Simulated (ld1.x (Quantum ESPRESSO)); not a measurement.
# Pseudopotential generation for mercury: ultrasoft, PBE

Task: generate the file, and judge it by its errors in other configurations, its logarithmic derivatives, its ghosts and its cutoff.

Method: ld1.x (Quantum ESPRESSO) 7.5, PBE, scalar-relativistic.

**1. The design**

The settings as typed:

* element: mercury (Hg, Z = 80)
* type: ultrasoft
* frozen core: [Xe] 4f14
* valence charge: 12
* reference configuration: 5d10 6s0.5 6p0 (charge +1.5)
* partial waves: 6s (bound): rcut 1.90, rcutus 2.35 bohr; 6s channel at 1.1 Ry: rcut 1.90, rcutus 2.35 bohr; 6p (bound, empty): rcut 2.00, rcutus 2.55 bohr; 6p channel at 3.9 Ry: rcut 2.00, rcutus 2.55 bohr; 5d (bound): rcut 1.50, rcutus 2.00 bohr; 5d channel at -1.1 Ry: rcut 1.50, rcutus 2.00 bohr; 5f channel at 0.1 Ry: rcut 1.95, rcutus 2.30 bohr; 5f channel at 1.55 Ry: rcut 1.95, rcutus 2.30 bohr
* local potential: all-electron potential smoothed inside 1.65 bohr (lloc = -1)
* core correction: a·sin(br)/r model core, default radius (core density twice the valence density)
* augmentation charge: built from norm-conserving waves at rcut, not smoothed further

The nodes and maxima of the atom's own shells, from an earlier all-electron run, set the scale for the radii.

All-electron outer shells of the reference configuration (PBE, scalar-relativistic, ld1.x):

| shell | level (eV) | outermost node (bohr) | outermost maximum (bohr) |
| --- | --- | --- | --- |
| 5p | -80.59 | 0.51 | 0.93 |
| 5d | -23.71 | 0.55 | 1.17 |
| 6s | -18.96 | 1.07 | 2.10 |
| 6p | -11.06 | 1.26 | 2.73 |
| 5f | -2.17 | 0.67 | 7.91 |

**2. Generating the potential**

Hg.in

```
 &input
   title='Hg', zed=80., rel=1, dft='PBE', iswitch=3,
   config='[Xe] 4f14 5d10 5f-2 6s0.5 6p0',
   nld=4, rlderiv=2.75, eminld=-4.0, emaxld=5.0, deld=0.02
 /
 &inputp
   pseudotype=3, tm=.true., lloc=-1, rcloc=1.65,
   nlcc=.true.,
   file_pseudopw='Hg.UPF', file_wfcaegen='ae.wfc', file_wfcncgen='nc.wfc', file_beta='beta', file_chi='chi', file_wfcusgen='us.wfc'
 /
8
6S  1  0   0.50   0.00  1.90  2.35  0.0
6S  1  0   0.00   1.10  1.90  2.35  0.0
6P  2  1   0.00   0.00  2.00  2.55  0.0
6P  2  1   0.00   3.90  2.00  2.55  0.0
5D  3  2  10.00   0.00  1.50  2.00  0.0
5D  3  2   0.00  -1.10  1.50  2.00  0.0
5F  4  3  -2.00   0.10  1.95  2.30  0.0
5F  4  3  -2.00   1.55  1.95  2.30  0.0
 &test
   configts(1)='5d10 6s0.5 6p0'
 /
```

Launch:

```console
$ ld1.x < Hg.in > Hg.out
```

What the program wrote to Hg.out (without the banner and most projector matrices):

```text
     Program LD1 v.7.5
     --------------------------- All-electron run ----------------------------

     Hg
     scalar relativistic calculation

     atomic number is 80.00
     dft =PBE   lsd =0 sic =0 latt =0  beta=0.20 tr2=1.0E-14
     Exchange-correlation= PBE
                           (   1   4   3   4   0   0   0)
     mesh =1279 r(mesh) =  98.78773 a.u. xmin = -7.00 dx = 0.01250
     1 Ry =  13.60569312 eV, c = 137.03599908

     n l     nl                  e(Ry)          e(Ha)          e(eV)
     1 0     1S 1( 2.00)     -6115.2527     -3057.6264    -83202.2523
     2 0     2S 1( 2.00)     -1084.6409      -542.3205    -14757.2918
     2 1     2P 1( 6.00)      -935.2684      -467.6342    -12724.9749
     3 0     3S 1( 2.00)      -258.1715      -129.0858     -3512.6023
     3 1     3P 1( 6.00)      -215.0249      -107.5125     -2925.5631
     4 0     4S 1( 2.00)       -57.5672       -28.7836      -783.2422
     4 1     4P 1( 6.00)       -43.4250       -21.7125      -590.8272
     3 2     3D 1(10.00)      -169.6847       -84.8424     -2308.6785
     5 0     5S 1( 2.00)        -9.7172        -4.8586      -132.2087
     5 1     5P 1( 6.00)        -5.9231        -2.9615       -80.5875
     4 2     4D 1(10.00)       -26.6599       -13.3299      -362.7264
     4 3     4F 1(14.00)        -8.0754        -4.0377      -109.8710
     5 2     5D 1(10.00)        -1.7424        -0.8712       -23.7067
     6 0     6S 1( 0.50)        -1.3932        -0.6966       -18.9552
     6 1     6P 1( 0.00)        -0.8129        -0.4065       -11.0606

     final scf error:  9.4E-16 reached in  23 iterations

     Etot =  -39244.029334 Ry,  -19622.014667 Ha, -533942.220032 eV

     Ekin =   44067.740967 Ry,   22033.870483 Ha,  599572.160215 eV
     Encl =  -97701.229240 Ry,  -48850.614620 Ha,-1329292.942776 eV
     Eh   =   15129.368140 Ry,    7564.684070 Ha,  205845.540058 eV
     Exc  =    -739.909201 Ry,    -369.954601 Ha,  -10066.977528 eV

     normalization and overlap integrals

     s(1S/1S) =  1.000000  <r> =   0.0166  <r2> =    0.0004  r(max) =   0.0102
     s(2S/2S) =  1.000000  <r> =   0.0699  <r2> =    0.0058  r(max) =   0.0589
     s(2P/2P) =  1.000000  <r> =   0.0633  <r2> =    0.0049  r(max) =   0.0488
     s(3S/3S) =  1.000000  <r> =   0.1806  <r2> =    0.0373  r(max) =   0.1662
     s(3P/3P) =  1.000000  <r> =   0.1821  <r2> =    0.0385  r(max) =   0.1662
     s(4S/4S) =  1.000000  <r> =   0.3992  <r2> =    0.1798  r(max) =   0.3746
     s(4P/4P) =  1.000000  <r> =   0.4254  <r2> =    0.2057  r(max) =   0.3938
     s(3D/3D) =  1.000000  <r> =   0.1650  <r2> =    0.0319  r(max) =   0.1361
     s(5S/5S) =  1.000000  <r> =   0.9018  <r2> =    0.9122  r(max) =   0.8232
     s(5P/5P) =  1.000000  <r> =   1.0396  <r2> =    1.2218  r(max) =   0.9328
     s(4D/4D) =  1.000000  <r> =   0.4489  <r2> =    0.2327  r(max) =   0.4037
     s(4F/4F) =  1.000000  <r> =   0.4826  <r2> =    0.2811  r(max) =   0.3653
     s(5D/5D) =  1.000000  <r> =   1.4559  <r2> =    2.4922  r(max) =   1.1682
     s(6S/6S) =  1.000000  <r> =   2.4403  <r2> =    6.7184  r(max) =   2.1022
     s(6P/6P) =  1.000000  <r> =   3.2229  <r2> =   11.7589  r(max) =   2.7332

     ------------------------ End of All-electron run ------------------------

     --------------------- Generating US pseudopotential ---------------------

      Generating local potential from pseudized AE potential:
      Matching radius rcloc =   1.6500

      Local pseudo, rcloc= 1.637 Estimated cut-off energy=     9.10 Ry

      Computing core charge for nlcc:

       r > 0.97 : true rho core
       r < 0.97 : rho core = a sin(br)/r    a=  23.66  b=   2.56

      Integrated core pseudo-charge :  13.95

      Wfc   6S  rcut= 1.902  Using Troullier-Martins method
      Wfc-us  6S rcutus= 2.323  Estimated cut-off energy=     8.57 Ry

      Wfc   6S  rcut= 1.902  Using Troullier-Martins method
      Wfc-us  6S rcutus= 2.323  Estimated cut-off energy=    14.01 Ry

      Wfc   6P  rcut= 2.000  Using Troullier-Martins method
      Wfc-us  6P rcutus= 2.568  Estimated cut-off energy=    11.17 Ry

      Wfc   6P  rcut= 2.000  Using Troullier-Martins method
      Wfc-us  6P rcutus= 2.568  Estimated cut-off energy=    22.43 Ry

      Wfc   5D  rcut= 1.481  Using Troullier-Martins method
      Wfc-us  5D rcutus= 2.000  Estimated cut-off energy=    29.60 Ry

      Wfc   5D  rcut= 1.481  Using Troullier-Martins method
      Wfc-us  5D rcutus= 2.000  Estimated cut-off energy=    35.40 Ry

      Wfc   5F  rcut= 1.950  Using Troullier-Martins method
      Wfc-us  5F rcutus= 2.323  Estimated cut-off energy=    26.88 Ry

      Wfc   5F  rcut= 1.950  Using Troullier-Martins method
      Wfc-us  5F rcutus= 2.323  Estimated cut-off energy=    29.31 Ry

     ------------------- End of pseudopotential generation -------------------

     [... the all-electron block is printed once more ...]


     Computing logarithmic derivative in   2.75039
     Computing logarithmic derivative in   2.75039
     Computing the partial wave expansion
     R is outside the sphere for l=    0 j= 0.00
     R is outside the sphere for l=    0 j= 0.00
     R is outside the sphere for l=    1 j= 0.00
     R is outside the sphere for l=    1 j= 0.00
     R is outside the sphere for l=    2 j= 0.00
     R is outside the sphere for l=    2 j= 0.00
     R is outside the sphere for l=    3 j= 0.00
     R is outside the sphere for l=    3 j= 0.00

     ---------------------- Testing the pseudopotential ----------------------

     Hg
     scalar relativistic calculation

     atomic number is 80.00   valence charge is 12.00
     dft =PBE   lsd =0 sic =0 latt =0  beta=0.20 tr2=1.0E-14
     mesh =1279 r(mesh) =  98.78773 xmin = -7.00 dx = 0.01250

     n l     nl             e AE (Ry)        e PS (Ry)    De AE-PS (Ry)
     3 2     5D   1(10.00)       -1.74241       -1.74241        0.00000
     1 0     6S   1( 0.50)       -1.39318       -1.39318        0.00000
     2 1     6P   1( 0.00)       -0.81294       -0.81294        0.00000

     eps = 4.6E-15  iter =  3

     Etot =  -39244.029334 Ry,  -19622.014667 Ha, -533942.220032 eV
     Etotps =  -109.410891 Ry,     -54.705446 Ha,   -1488.611009 eV

     Ekin =      35.440286 Ry,      17.720143 Ha,     482.189656 eV
     Encl =    -186.479498 Ry,     -93.239749 Ha,   -2537.182827 eV
     Ehrt =      66.422744 Ry,      33.211372 Ha,     903.727467 eV
     Ecxc =     -43.013431 Ry,     -21.506716 Ha,    -585.227543 eV
     (Ecc =     -26.689734 Ry,     -13.344867 Ha,    -363.132328 eV)
     Epseu=      18.219008 Ry,       9.109504 Ha,     247.882238 eV

     ---------------------- End of pseudopotential test ----------------------
```

Run time: 4.1 s. Hardware: 1 thread, shared host. This counts the later configuration tests of the new file too.

Partial waves on a coarse radial grid (AE all-electron, PS pseudo):

```
r (bohr)    5d AE   5d PS
   0.128   0.2663  0.0029
   0.255  -0.2974  0.0220
   0.382  -0.4203  0.0694
   0.510  -0.1145  0.1511
   0.638   0.2736  0.2636
   0.765   0.5825  0.3948
   0.893   0.7828  0.5306
   1.020   0.8852  0.6512
   1.148   0.9170  0.7431
   1.275   0.9022  0.7954
   1.402   0.8591  0.8066
   1.530   0.8003  0.7816
   1.658   0.7343  0.7309
   1.785   0.6670  0.6673
   1.912   0.6012  0.6013
   2.040   0.5381  0.5381
   2.168   0.4793  0.4793
   2.295   0.4257  0.4257
   2.422   0.3769  0.3769
   2.550   0.3326  0.3326
   2.678   0.2928  0.2928
   2.805   0.2576  0.2576
   2.932   0.2262  0.2262
   3.060   0.1982  0.1982
   3.188   0.1735  0.1735
   3.315   0.1518  0.1518
```

**3. Transferability test**

Hg.test.in

```
 &input
   title='Hg', zed=80., rel=1, dft='PBE', iswitch=2,
   config='[Xe] 4f14 5d10 5f-2 6s0.5 6p0'
 /
 &test
   file_pseudo='Hg.UPF', nconf=8,
   configts(1)='5d10 6s0.5 6p0',
   configts(2)='5d10 6s2 6p0',
   configts(3)='5d10 6s1 6p0',
   configts(4)='5d10 6s0 6p0',
   configts(5)='5d9 6s2 6p0',
   configts(6)='5d8 6s0 6p0',
   configts(7)='5d10 6s1 6p1',
   configts(8)='5d10 6s0 6p2'
 /
```

Launch:

```console
$ ld1.x < Hg.test.in > Hg.test.out
```

Hg.test.out, the pseudopotential blocks:

```text
     ---------------------- Testing the pseudopotential ----------------------

     Hg
     scalar relativistic calculation

     atomic number is 80.00   valence charge is 12.00
     dft =PBE   lsd =0 sic =0 latt =0  beta=0.20 tr2=1.0E-14
     mesh =1279 r(mesh) =  98.78773 xmin = -7.00 dx = 0.01250

     n l     nl             e AE (Ry)        e PS (Ry)    De AE-PS (Ry)
     3 2     5D   1(10.00)       -1.74241       -1.74241        0.00000
     1 0     6S   1( 0.50)       -1.39318       -1.39318        0.00000
     2 1     6P   1( 0.00)       -0.81294       -0.81294        0.00000

     eps = 4.6E-15  iter =  3

     Etot =  -39244.029334 Ry,  -19622.014667 Ha, -533942.220031 eV
     Etotps =  -109.410891 Ry,     -54.705446 Ha,   -1488.611009 eV

     Ekin =      35.440286 Ry,      17.720143 Ha,     482.189656 eV
     Encl =    -186.479498 Ry,     -93.239749 Ha,   -2537.182827 eV
     Ehrt =      66.422744 Ry,      33.211372 Ha,     903.727467 eV
     Ecxc =     -43.013431 Ry,     -21.506716 Ha,    -585.227543 eV
     (Ecc =     -26.689734 Ry,     -13.344867 Ha,    -363.132328 eV)
     Epseu=      18.219008 Ry,       9.109504 Ha,     247.882238 eV

     ---------------------- End of pseudopotential test ----------------------
```

7 tests gave no usable energy difference (5d10 6s2 6p0; 5d10 6s1 6p0; 5d10 6s0 6p0; 5d9 6s2 6p0; others); the test run stopped with "negative rho".

**4. Logarithmic derivatives**

Taken from the files of the generation run. The phase is arctan(r·u′/u) with u = r·R, unwrapped, with energies in Ry. A pole is an energy at which the radial function vanishes at the test radius. The pseudo phase is shifted by a multiple of π to meet the all-electron one at the reference energy. Levels narrower than the energy grid can be missing from the poles. The last column is the largest difference on the grid between −1 and +1 Ry.

| channel | radius (bohr) | reference (Ry) | poles AE | poles PS | window around the reference with phases within 0.05 rad (Ry) | largest difference near zero (rad) |
| --- | --- | --- | --- | --- | --- | --- |
| s | 2.75 | -1.39 | -0.12 | -0.12 | below 3.0 | 0.000 |
| p | 2.75 | -0.81 | 1.45 | 1.39, 2.48 | below 2.4 | 0.006 |
| d | 2.75 | -1.74 | -1.56, 4.08 | -1.56, 4.07 | the whole range | 0.002 |
| f | 2.75 | 0.10 | 2.30 | 2.29, 3.39 | below 3.0 | 0.000 |

Phases (rad) along the scan:

```
E (Ry)    p AE    p PS    d AE    d PS
 -4.00   1.349   1.345   1.362   1.362
 -3.52   1.325   1.322   1.341   1.341
 -3.04   1.293   1.290   1.308   1.308
 -2.56   1.245   1.242   1.246   1.246
 -2.08   1.168   1.165   0.990   0.990
 -1.60   1.018   1.015  -1.530  -1.530
 -1.12   0.628   0.626  -1.757  -1.757
 -0.64  -0.421  -0.422  -1.856  -1.856
 -0.16  -1.133  -1.137  -1.969  -1.969
  0.32  -1.373  -1.378  -2.171  -2.171
  0.80  -1.484  -1.490  -2.683  -2.685
  1.28  -1.552  -1.559  -3.705  -3.707
  1.76  -1.602  -1.610  -4.258  -4.259
  2.24  -1.645  -1.660  -4.467  -4.468
  2.72  -1.688  -4.827  -4.572  -4.572
  3.20  -1.738  -4.882  -4.636  -4.636
  3.68  -1.805  -4.948  -4.681  -4.682
  4.16  -1.916  -5.050  -4.718  -4.719
  4.64  -2.152  -5.245  -4.750  -4.751
```

**5. Plane-wave convergence, by spherical Bessel functions**

This step uses the generator's waves and projectors in a separate script. Basis: spherical Bessel functions vanishing at 20 bohr, q² up to the cutoff; potential fixed at the reference.

All-electron valence levels (Ry): 6s -1.3932, 6p -0.8129, 5d -1.7424. The lowest levels of each channel (Ry) by cutoff; the last column sums, over occupied levels, occupation times the distance from the level at 400 Ry. A positive value at high cutoff is not a bound level.

| cutoff (Ry) | s #1 | s #2 | p #1 | d #1 | f #1 | Σ f·Δε (mRy) |
| --- | --- | --- | --- | --- | --- | --- |
| 8 | -1.3933 | -0.4207 | -0.8135 | -1.0867 | -0.1556 | 6557.6 |
| 12 | -2.0441 | -1.3921 | -0.8139 | -1.4909 | -0.1557 | 2515.7 |
| 18 | -5.2615 | -1.3932 | -0.8139 | -1.7096 | -0.1577 | 328.0 |
| 25 | -6.3210 | -1.3932 | -0.8141 | -1.7400 | -0.1578 | 24.2 |
| 30 | -6.6401 | -1.3932 | -0.8141 | -1.7418 | -0.1578 | 6.1 |
| 40 | -6.8269 | -1.3932 | -0.8141 | -1.7422 | -0.1578 | 2.3 |
| 50 | -6.8548 | -1.3932 | -0.8142 | -1.7424 | -0.1578 | 0.7 |
| 60 | -6.8597 | -1.3932 | -0.8142 | -1.7424 | -0.1578 | 0.5 |
| 400 | -6.8607 | -1.3932 | -0.8142 | -1.7424 | -0.1578 | 0.0 |

The sum stays within 10 mRy from 30 Ry and within 1 mRy from 50 Ry. The sum leaves out empty levels, which can need more. Ghost test: ghost state, bound below the all-electron valence or empty levels of the same l: s at -93.3 eV.

**6. Outcome**

| quantity | value |
| --- | --- |
| cutoffs for 10 and 1 mRy, occupied levels | 30 Ry and 50 Ry |
| bound ghosts | s at -93.34 eV |
| configuration tests | no usable energy difference |
| largest phase difference near zero energy, channels read | 0.006 rad |
| lowest eigenvalue of the overlap (Bessel basis) | 0.325 (s) |

A bound ghost (s) makes it unfit for use: electrons can fall into a state that the atom doesn't have. The test run broke off, so later configurations gave nothing; no test gave an energy difference. The potential is soft on the atom at that tolerance: the looser tolerance needs 30 Ry. The slowest occupied level is 5d: taken alone it needs 30 Ry to come within 1 mRy, against 15 Ry for 6s. Near zero energy the phases of the channels with partial waves agree within 0.006 rad. These are tests on the free atom; a crystal test is still owed.
